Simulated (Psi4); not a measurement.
**CH2NSn (SMILES N#[C][SnH2]) at UMP2/def2-TZVPPD (density fitting, core potential, density fitting for correlation)**

Aim: the vertical doublet–quartet gap of CH2NSn at UMP2/def2-TZVPPD (density fitting, core potential, density fitting for correlation), from 2 runs. 

The calculation is run with Psi4 1.11.

4 further runs of the same task are left out: 2 that didn't finish, 2 set aside as unsound or not needed.

## (1) The structure to begin with

CH2NSn has 5 atoms, charge 0, and is taken as a doublet. SMILES: `N#[C][SnH2]`. The coordinates come from a PBE0-D4/def2-TZVP relaxation.

Bond lengths: N1–C2 1.154 Å, C2–Sn3 2.115 Å, Sn3–H4 1.710 Å, Sn3–H5 1.710 Å. Angles: N1–C2–Sn3 175.8°, C2–Sn3–H4 105.7°, C2–Sn3–H5 105.7°, H4–Sn3–H5 113.6°.

## (2) A single-point energy at UMP2/def2-TZVPPD (density fitting, core potential, density fitting for correlation)

File job.dat:

```
memory 1600 mb

molecule geom {
  0 2
  N      0.833800    -1.535700     1.665600
  C      0.506000    -0.851500     0.796000
  Sn     0.009600     0.331100    -0.886300
  H     -1.648500     0.038200    -1.184000
  H      0.349000     1.944400    -0.432600
}

set reference uhf
set num_frozen_docc 6
set mp2_type df

energy_value = energy('mp2/def2-TZVPPD')
print_variables()
```

Launch:

```console
$ psi4 -n 1 job.dat job.out
```

job.out (excerpt; [...] marks lines left out):

```text
[...]
    !!!  WARNING: ECP capability is in beta. Please check occupations closely.  !!!
[...]
  Running in c1 symmetry.
[...]
  Nuclear repulsion =   94.907877767547262
[...]
  Multiplicity = 2
[...]
  Nalpha       = 19
  Nbeta        = 18
[...]
    Number of basis functions: 164
[...]
   @DF-UHF iter   1:  -306.73236274775445   -2.02043e+00   2.68034e-03 DIIS/ADIIS
[...]
   @DF-UHF iter  21:  -306.82706426518541   -9.37916e-12   6.54435e-09 DIIS
[...]
   @S^2 Observed:                7.714750091E-01
[...]
    Orbital Energies [Eh]
    ---------------------
    Alpha Occupied:
       1A    -15.576373     2A    -11.250320     3A     -5.906311
       4A     -4.098385     5A     -4.093613     6A     -4.090707
       7A     -1.366661     8A     -1.362114     9A     -1.361957
      10A     -1.357129    11A     -1.356775    12A     -1.216872
      13A     -0.750260    14A     -0.603206    15A     -0.522108
      16A     -0.503356    17A     -0.486015    18A     -0.465691
      19A     -0.355930
    Alpha Virtual:
      20A      0.038669    21A      0.058464    22A      0.073092
      23A      0.087920    24A      0.103826    25A      0.105414
[...]
  @DF-UHF Final Energy:  -306.82706426518541
   => Energetics <=
    Nuclear Repulsion Energy =             94.9078777675472622
    One-Electron Energy =                -690.5268031935670479
    Two-Electron Energy =                 288.7918611608344008
    Total Energy =                       -306.8270642651854132
  UHF NO Occupations:
  HONO-2 :   17  A 1.9983102
  HONO-1 :   18  A 1.9931943
[...]
 Multipole Moments:
 ------------------------------------------------------------------------------------
     Multipole            Electronic (a.u.)      Nuclear  (a.u.)        Total (a.u.)
 ------------------------------------------------------------------------------------
 L = 1.  Multiply by 2.5417464519 to convert [e a0] to [Debye]
 Dipole X            :         -6.7848249            6.3960812           -0.3887436
 Dipole Y            :         18.1520465          -17.1723876            0.9796589
 Dipole Z            :        -28.0746746           26.6182836           -1.4563910
 Magnitude           :                                                    1.7977563
[...]
```

Run time: 9 s. Hardware: 1 thread of AMD EPYC 7R43 (Zen 3), shared host; peak memory 0.31 GiB.

## (3) The quartet

File ch2nsn.dat:

```
memory 1.6 GB

molecule mol {
  0 4
  N      0.833800    -1.535700     1.665600
  C      0.506000    -0.851500     0.796000
  Sn     0.009600     0.331100    -0.886300
  H     -1.648500     0.038200    -1.184000
  H      0.349000     1.944400    -0.432600
}

set {
  reference               uhf
  num_frozen_docc         6
  mp2_type                df
  maxiter                 100
  soscf                   true
  soscf_start_convergence 0.001
}

E, wfn = energy('mp2/def2-TZVPPD', return_wfn=True)
```

Launch:

```console
$ psi4 -n 1 ch2nsn.dat ch2nsn.out
```

ch2nsn.out (excerpt; [...] marks lines left out):

```text
[...]
    !!!  WARNING: ECP capability is in beta. Please check occupations closely.  !!!
[...]
  Running in c1 symmetry.
[...]
  Nuclear repulsion =   94.907877767547262
[...]
  Multiplicity = 4
[...]
  Nalpha       = 20
  Nbeta        = 17
[...]
    Number of basis functions: 164
[...]
   @DF-UHF iter   1:  -306.42853820074839   -1.71660e+00   3.09865e-03 DIIS/ADIIS
[...]
   @DF-UHF iter  83:  -306.64043570574307   -7.56017e-12   8.99160e-09 SOSCF, nmicro=conv
[...]
   @S^2 Observed:                3.779076157E+00
[...]
    Orbital Energies [Eh]
    ---------------------
    Alpha Occupied:
       1A    -15.591916     2A    -11.276857     3A     -5.891863
       4A     -4.084432     5A     -4.079020     6A     -4.076704
       7A     -1.352904     8A     -1.348893     9A     -1.348211
      10A     -1.343836    11A     -1.342278    12A     -1.309520
      13A     -0.771865    14A     -0.663967    15A     -0.640772
      16A     -0.544163    17A     -0.527734    18A     -0.486998
      19A     -0.349389    20A     -0.258650
    Alpha Virtual:
      21A      0.041826    22A      0.061755    23A      0.086120
      24A      0.089842    25A      0.104587    26A      0.113917
[...]
  @DF-UHF Final Energy:  -306.64043570574307
   => Energetics <=
    Nuclear Repulsion Energy =             94.9078777675472622
    One-Electron Energy =                -690.3024803542557493
    Two-Electron Energy =                 288.7541668809654425
    Total Energy =                       -306.6404357057430730
  UHF NO Occupations:
  HONO-2 :   18  A 1.0000000
  HONO-1 :   19  A 1.0000000
[...]
 Multipole Moments:
 ------------------------------------------------------------------------------------
     Multipole            Electronic (a.u.)      Nuclear  (a.u.)        Total (a.u.)
 ------------------------------------------------------------------------------------
 L = 1.  Multiply by 2.5417464519 to convert [e a0] to [Debye]
 Dipole X            :         -6.6390845            6.3960812           -0.2430033
 Dipole Y            :         17.8457455          -17.1723876            0.6733579
 Dipole Z            :        -27.6844622           26.6182836           -1.0661786
 Magnitude           :                                                    1.2842112
[...]
```

Wall time 1.9 min (1 thread of AMD EPYC 7R43 (Zen 3), shared host); peak memory 0.31 GiB.

## (4) Results

Level: UMP2/def2-TZVPPD (density fitting, core potential, density fitting for correlation), 6 core orbitals frozen.

```
                                                           quantity          value
                                              doublet: total energy  -307.47080 Eh
doublet: HOMO energy (Hartree–Fock orbitals) (highest over α and β)       -9.69 eV
 doublet: LUMO energy (Hartree–Fock orbitals) (lowest over α and β)       -0.50 eV
               doublet: correlation energy (6 core orbitals frozen)     -643.7 mEh
                         doublet: ⟨S²⟩ of the reference determinant          0.771
                                              quartet: total energy  -307.21306 Eh
quartet: HOMO energy (Hartree–Fock orbitals) (highest over α and β)       -7.04 eV
 quartet: LUMO energy (Hartree–Fock orbitals) (lowest over α and β)       -0.29 eV
               quartet: correlation energy (6 core orbitals frozen)     -572.6 mEh
                         quartet: ⟨S²⟩ of the reference determinant          3.779
                   vertical energy of the quartet above the doublet       7.013 eV
```

In words: At this shape the quartet lies 7.01 eV (677 kJ/mol) above the doublet.
